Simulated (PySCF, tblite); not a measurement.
# C₅H₁₁BN radical: geometry, infrared bands and EPR parameters

What infrared bands and EPR parameters should C₅H₁₁BN radical (`C[C@@H]1[CH]B(N)CC1`) show?

The runs use tblite 0.8.0 and PySCF 2.14.0, with density-fitted response routines of our own; the level of theory stands in each step. All values are computed, except where a source is named. Atoms count from 0, in the outputs and in this text.

**1. The starting structure**

18 atoms, charge 0, multiplicity 2; geometry from: force field or distance geometry start.

Bonds of the start (Å): C0–C1 1.51, C1–C2 1.54, C2–B3 1.59, B3–N4 1.52, B3–C5 1.60, C5–C6 1.52, C6–C1 1.50, C0–H7 1.12, C0–H8 1.12, C0–H9 1.11, C1–H10 1.12, C2–H11 1.11, N4–H12 1.06, N4–H13 1.06, C5–H14 1.10, C5–H15 1.09, C6–H16 1.11, C6–H17 1.11.

**2. Geometry optimisation with GFN2-xTB**

Job settings and geometry (Å):

```
{"job": {"kind": "relax", "xc": "GFN2-xTB", "basis": "xTB"}, "charge": 0, "multiplicity": 2}
C     -1.558600     1.449600     0.088000
C     -0.969300     0.090400     0.366300
C      0.318200     0.358200     1.169500
B      1.402800    -0.534000     0.422900
N      2.650600     0.115900    -0.155900
C      0.482200    -1.606200    -0.333100
C     -0.572500    -0.649100    -0.876300
H     -0.778500     2.245200    -0.012400
H     -2.141000     1.716100     1.003100
H     -2.257000     1.408700    -0.768900
H     -1.672000    -0.528900     0.975400
H      0.199800     0.074700     2.233700
H      3.002500     0.821900     0.548600
H      2.299900     0.703500    -0.966500
H      0.036300    -2.326100     0.366600
H      1.021700    -2.135700    -1.113100
H     -1.414600    -1.194400    -1.342500
H     -0.059200    -0.003600    -1.617000
```

On the command line:

```sh
$ OMP_NUM_THREADS=1 python probes_run.py task.json out
```

One launch serves the whole session: the jobs run in the order shown.

Output:

```text
step      E/eV     max force
  0    -553.69430    3.108
  1    -554.08823    2.059
  2    -554.34243    0.980
  3    -554.42484    0.911
  4    -554.56362    0.731
  5    -554.62836    0.828
  6    -554.71443    0.816
  7    -554.78255    0.702
  8    -554.84088    0.663
  9    -554.89718    0.671
 10    -554.97678    0.857
 11    -555.07655    0.981
 12    -555.18119    0.986
 13    -555.20285    2.264
 14    -555.27586    1.646
 15    -555.33581    0.465
 16    -555.36607    0.552
 17    -555.42514    0.682
 18    -555.45069    0.411
 19    -555.48361    0.363
 20    -555.50716    0.512
 21    -555.52460    0.293
 22    -555.53806    0.243
 23    -555.55058    0.254
 24    -555.56286    0.219
 25    -555.57510    0.245
 26    -555.58667    0.233
 27    -555.59688    0.273
 28    -555.60880    0.274
 29    -555.62353    0.317
 30    -555.64226    0.315
 31    -555.66288    0.290
 32    -555.68423    0.306
 33    -555.70196    0.309
 34    -555.71622    0.293
 35    -555.72899    0.273
 36    -555.74405    0.241
 37    -555.75736    0.236
 38    -555.76835    0.259
 39    -555.77920    0.270
 40    -555.79353    0.282
 41    -555.80852    0.299
 42    -555.81993    0.225
 43    -555.82800    0.270
 44    -555.83421    0.348
 45    -555.84061    0.428
 46    -555.84839    0.278
 47    -555.85302    0.184
 48    -555.85816    0.179
 49    -555.86282    0.240
 50    -555.86733    0.171
 51    -555.87033    0.184
 52    -555.87275    0.157
 53    -555.87511    0.126
 54    -555.87809    0.120
 55    -555.88009    0.096
 56    -555.88145    0.082
 57    -555.88264    0.083
 58    -555.88382    0.085
 59    -555.88501    0.088
 60    -555.88619    0.096
 61    -555.88721    0.098
 62    -555.88788    0.064
 63    -555.88823    0.036
 64    -555.88846    0.037
 65    -555.88869    0.037
 66    -555.88897    0.038
 67    -555.88926    0.033
 68    -555.88955    0.051
 69    -555.88981    0.050
 70    -555.89009    0.041
 71    -555.89037    0.056
 72    -555.89069    0.062
 73    -555.89109    0.055
 74    -555.89162    0.062
 75    -555.89225    0.056
 76    -555.89294    0.075
 77    -555.89353    0.064
 78    -555.89399    0.050
 79    -555.89428    0.045
 80    -555.89450    0.052
 81    -555.89473    0.056
 82    -555.89508    0.054
 83    -555.89550    0.051
 84    -555.89596    0.050
 85    -555.89632    0.032
 86    -555.89652    0.026
 87    -555.89665    0.026
 88    -555.89676    0.026
 89    -555.89690    0.037
 90    -555.89706    0.038
 91    -555.89720    0.029
 92    -555.89730    0.024
 93    -555.89739    0.025
 94    -555.89748    0.025
 95    -555.89756    0.024
 96    -555.89762    0.020
 97    -555.89766    0.014
 98    -555.89770    0.013
 99    -555.89773    0.014
100    -555.89776    0.011
101    -555.89779    0.010
102    -555.89782    0.012
103    -555.89785    0.014
104    -555.89788    0.016
105    -555.89793    0.015
106    -555.89798    0.012
107    -555.89801    0.011
108    -555.89802    0.009
```

Along the way: (not every step is listed)

| step | energy from step 0 (eV) | largest force (eV/Å) |
| --- | --- | --- |
| 0 | 0.0000 | 3.1081 |
| 1 | -0.3939 | 2.0589 |
| 2 | -0.6481 | 0.9804 |
| 3 | -0.7305 | 0.9106 |
| 4 | -0.8693 | 0.7312 |
| 5 | -0.9341 | 0.8280 |
| 6 | -1.0201 | 0.8160 |
| 7 | -1.0883 | 0.7024 |
| 8 | -1.1466 | 0.6629 |
| 17 | -1.7308 | 0.6819 |
| 26 | -1.8924 | 0.2327 |
| 35 | -2.0347 | 0.2732 |
| 44 | -2.1399 | 0.3483 |
| 53 | -2.1808 | 0.1257 |
| 62 | -2.1936 | 0.0640 |
| 71 | -2.1961 | 0.0562 |
| 80 | -2.2002 | 0.0524 |
| 89 | -2.2026 | 0.0373 |
| 98 | -2.2034 | 0.0135 |
| 103 | -2.2035 | 0.0144 |
| 104 | -2.2036 | 0.0157 |
| 105 | -2.2036 | 0.0149 |
| 106 | -2.2037 | 0.0116 |
| 107 | -2.2037 | 0.0107 |
| 108 | -2.2037 | 0.0087 |

Close pairs (by a distance rule), those that changed most:

| bond | before (Å) | after (Å) | change (Å) |
| --- | --- | --- | --- |
| B3–N4 | 1.521 | 1.397 | -0.124 |
| C2–B3 | 1.591 | 1.513 | -0.078 |
| N4–H13 | 1.061 | 1.005 | -0.056 |
| C1–C2 | 1.541 | 1.487 | -0.054 |
| N4–H12 | 1.058 | 1.005 | -0.053 |
| C1–C6 | 1.499 | 1.541 | +0.041 |
| C0–H7 | 1.119 | 1.088 | -0.031 |
| C0–H8 | 1.117 | 1.088 | -0.029 |

The next job starts from the end point, and lists it.

**3. Vibrational analysis with GFN2-xTB**

Job settings and geometry (Å):

```
{"job": {"kind": "ir", "xc": "GFN2-xTB", "basis": "xTB"}, "charge": 0, "multiplicity": 2}
C     -1.956992     1.339974     0.228652
C     -0.989805     0.168443     0.409301
C      0.362300     0.560972     0.888622
B      1.422288    -0.283139     0.215682
N      2.805037    -0.215279     0.402096
C      0.636058    -1.285791    -0.751439
C     -0.746671    -0.628735    -0.886764
H     -1.558639     2.043892    -0.499201
H     -2.104808     1.864782     1.170272
H     -2.922761     0.985240    -0.125698
H     -1.430682    -0.511403     1.157832
H      0.433557     1.336908     1.636198
H      3.243854     0.439143     1.026126
H      3.460789    -0.807109    -0.076606
H      0.528462    -2.266925    -0.281679
H      1.082621    -1.459515    -1.731053
H     -1.545068    -1.349342    -1.071690
H     -0.728299     0.074202    -1.722308
```

Output:

```text
mode    cm-1     km/mol
  1     100.9      1.82
  2     132.0      0.39
  3     211.4      0.14
  4     244.0      1.46
  5     336.9      0.29
  6     359.9      0.42
  7     421.0      1.55
  8     464.8      0.22
  9     503.4    183.80
 10     513.4      7.60
 11     546.1     14.92
 12     631.9      9.15
 13     756.1     17.73
 14     807.3     15.56
 15     832.8     13.85
 16     886.7     12.27
 17     925.4      7.02
 18     969.1      8.31
 19    1011.8      0.63
 20    1043.9      5.01
 21    1071.0      0.47
 22    1106.4     15.97
 23    1146.5     37.35
 24    1174.7     30.40
 25    1193.2      8.35
 26    1227.0     28.17
 27    1265.1      0.76
 28    1267.3      4.65
 29    1274.5     25.06
 30    1322.7      9.08
 31    1400.8     71.31
 32    1404.6     69.89
 33    1483.4      3.62
 34    1497.1      2.25
 35    1502.8      1.06
 36    1504.0      1.10
 37    1527.7     87.76
 38    2807.2     40.38
 39    2949.2     16.36
 40    2967.3    107.15
 41    2977.2     45.10
 42    2990.0     75.35
 43    3023.2     45.54
 44    3025.6     47.89
 45    3031.5     30.52
 46    3071.2     85.67
 47    3495.4      2.15
 48    3535.2      1.27
```

Which atoms move in the most intense modes:

| cm⁻¹ | km/mol | atoms |
| --- | --- | --- |
| 503 | 183.8 | H13 39 %, H12 35 %, N4 21 % |
| 1401 | 71.3 | B3 28 %, H9 15 %, H8 14 %, H7 14 % |
| 1405 | 69.9 | B3 30 %, H8 13 %, H7 13 %, H9 12 % |
| 1528 | 87.8 | H12 39 %, H13 39 %, N4 17 % |
| 2967 | 107.2 | H17 37 %, H16 33 %, H14 20 % |
| 2990 | 75.3 | H15 72 % |
| 3026 | 47.9 | H8 52 %, H7 37 % |
| 3071 | 85.7 | H11 92 % |

**4. g tensor and hyperfine couplings: B3LYP/pcH-1**

The job, as its differences from that of step 3:

```diff
@@ -1,2 +1,2 @@
-{"job": {"kind": "ir", "xc": "GFN2-xTB", "basis": "xTB"}, "charge": 0, "multiplicity": 2}
+{"job": {"kind": "epr", "basis": "pcH-1"}, "charge": 0, "multiplicity": 2}
 C     -1.956992     1.339974     0.228652
```

Level: UKS B3LYP, pcH-1 on B C H N, non-relativistic, mean-field spin-orbit, GIAO.

Output:

```text
UKS, coarse grid
  cycle   1  E = -276.70381195  |g| = 4.25e-01
  cycle   2  E = -276.66058644  |g| = 5.28e-01
  cycle   3  E = -276.80012285  |g| = 3.66e-02
  cycle   4  E = -276.80054828  |g| = 2.45e-02
  cycle   5  E = -276.80082249  |g| = 6.80e-03
  cycle   6  E = -276.80084349  |g| = 2.85e-03
  cycle   7  E = -276.80084785  |g| = 1.26e-03
  cycle   8  E = -276.80084870  |g| = 2.87e-04
UKS, final grid
  cycle   1  E = -276.80083892  |g| = 3.05e-04
  cycle   2  E = -276.80083889  |g| = 3.82e-04
  cycle   3  E = -276.80083896  |g| = 5.50e-05
  cycle   4  E = -276.80083896  |g| = 1.55e-05
E = -276.80083896 Eh   <S^2> = 0.7539 (exact 0.7500)
g shifts (ppm)      1          2          3
  rmc          -140       -140       -140
  gc              5         36         26
  oz_so         -12        549       1008
  total        -147        444        894
hyperfine (MHz)  atom isotope    a_iso     a_fc   dipolar eigenvalues
    0   13C      35.42      35.42     -2.77     -2.52      5.29
    1   13C     -27.09     -27.09     -2.55      0.95      1.60
    2   13C      60.54      60.54    -66.85    -66.58    133.43
    3   11B     -23.89     -23.89     -6.18      1.70      4.48
    4   14N       4.81       4.81     -5.71     -5.05     10.75
    5   13C      -3.55      -3.55     -1.18     -0.33      1.51
    6   13C      13.31      13.31     -1.34     -0.96      2.30
    7    1H      -2.13      -2.13     -4.04     -1.95      5.99
    8    1H      -1.64      -1.64     -2.88     -2.38      5.25
    9    1H       2.93       2.93     -2.23     -1.58      3.81
   10    1H     137.49     137.49     -5.60     -2.71      8.32
   11    1H     -50.34     -50.34    -31.84     -0.92     32.76
   12    1H      -8.40      -8.40     -3.74     -3.42      7.16
   13    1H      -9.91      -9.91     -7.60     -2.42     10.03
   14    1H      13.35      13.35     -2.37     -1.88      4.25
   15    1H      10.36      10.36     -1.92     -1.55      3.48
   16    1H       0.04       0.04     -1.91     -1.54      3.45
   17    1H      -1.60      -1.60     -3.02     -2.35      5.37
```

It took 100 s on 1 thread of Arm Neoverse N1, shared host; peak memory 0.97 GiB.

Principal g values 2.00217, 2.00276, 2.00321; g(iso) = 2.00272, against 2.00232 for a free electron.

Mean a(iso) over the nuclei that a row names, and the largest dipolar term of the row (other rows stand at the frozen geometry):

| nuclei | isotope | a(iso) (MHz) | a(iso) (G, at g = 2.0023) | largest dipolar term (MHz) |
| --- | --- | --- | --- | --- |
| H10 | 1H | 137.5 | 49.1 | 8.3 |
| C2 | 13C | 60.5 | 21.6 | 133.4 |
| H11 | 1H | -50.3 | -18.0 | 32.8 |
| C0 | 13C | 35.4 | 12.6 | 5.3 |
| C1 | 13C | -27.1 | -9.7 | -2.5 |
| B3 | 11B | -23.9 | -8.5 | -6.2 |
| H14 | 1H | 13.4 | 4.8 | 4.3 |
| C6 | 13C | 13.3 | 4.7 | 2.3 |
| H15 | 1H | 10.4 | 3.7 | 3.5 |
| H12, H13 | 1H | -9.2 | -3.3 | 10.0 |
| N4 | 14N | 4.8 | 1.7 | 10.8 |
| C5 | 13C | -3.6 | -1.3 | 1.5 |
| H17 | 1H | -1.6 | -0.6 | 5.4 |
| H7, H8, H9 | 1H | -0.3 | -0.1 | 6.0 |

Mulliken spin populations:

C0 0.02; C1 -0.07; C2 0.90; B3 0.02; N4 0.11; C5 -0.01; C6 0.01; H7 0.00; H8 0.00; H9 0.00; H10 0.06; H11 -0.04; H12 0.00; H13 -0.01; H14 0.01; H15 0.00; H16 0.00; H17 0.00

In first order the couplings over 0.8 MHz of 1H, 11B, 14N give 1152 distinct lines over 111.6 G, if the averaged nuclei exchange fast; the same motion can average rows kept apart here too.

The fields below are evaluated on a grid from the run's orbitals.

ELF in a plane through or near 10 of the atoms.

Ten even steps from ' ' (0.00) to '@' (1.00):
```
                                                        
                                                        
                                                        
              ..        ::**##--                        
          --%%@@##      **@@@@%%    ..**##==            
          ++@@@@@@::    **@@@@%%    ##@@@@@@--          
          --%%@@%%--  ::++%%%%++  ..%%@@@@@@==          
          --****++**::**##::==++..--%%@@@@##::          
        ==##%%::++%%::++@@--####++##--==##==..          
      ::%%@@@@####++++--++==**==--@@++++@@@@@@::        
      ..##@@%%--::--++##++  ++##++**++%%@@@@@@++        
          ::      ++%%++++##==####::  ==@@@@@@--        
                ..====++--@@::::++::    ==%%**          
                ::++##====%%==%%@@##..                  
                ::++**++--..##@@@@@@++                  
                ..::--::..  ++@@@@@@++                  
                              ==**==                    
                                                        
                                                        
                                                        
```
The map spans 12.3 Å across and 9.5 Å up, centred on the molecule. Atoms in the plane (x, y in Å): C0 (2.3, 0.6), C2 (-0.1, 1.1), B3 (-1.4, 0.3), N4 (-2.7, 0.9), C5 (-1.1, -1.2), C6 (0.5, -1.2), H8 (2.6, 1.5), H9 (3.1, -0.2), H11 (0.1, 2.1), H12 (-2.9, 1.9).

On the surface of density 0.002 e/bohr³ the electrostatic potential runs from -0.67 V near N4 to 1.62 V near H12.

The spin density lies nearest to C2 60 %; H11 8 %; N4 8 %; B3 7 %.

**5. Outcome**

| quantity | value |
| --- | --- |
| strongest single infrared mode (GFN2-xTB) | 503 cm⁻¹, 184 km/mol |
| zero-point energy (GFN2-xTB) | 97.1 kcal/mol |
| g(iso) (B3LYP) | 2.00272 |
| ⟨S²⟩ | 0.754 (exact 0.75) |
| largest a(iso) (averaged by class) | 1H on H10, 137.5 MHz |
| potential on the surface of density 0.002 e/bohr³, 1st and 99th percentile | -0.67 V and 1.62 V |

The optimisation took 108 steps and gained 2.204 eV; among the close pairs (by a distance rule), B3–N4 changed most, from 1.521 to 1.397 Å. No mode is imaginary among the 48: a minimum at this level. The strongest single mode, at 503 cm⁻¹, moves mainly H13 and H12. Unscaled tight-binding wavenumbers are off by several per cent, some by more. Its intensities can rank the bands wrongly. Most of the unpaired spin sits on C2 (0.90 e). The isotropic g lies 0.4 ppt above the free-electron value. The conformer search found further structures of the same energy, which may be mirror or relabelled copies of this one.
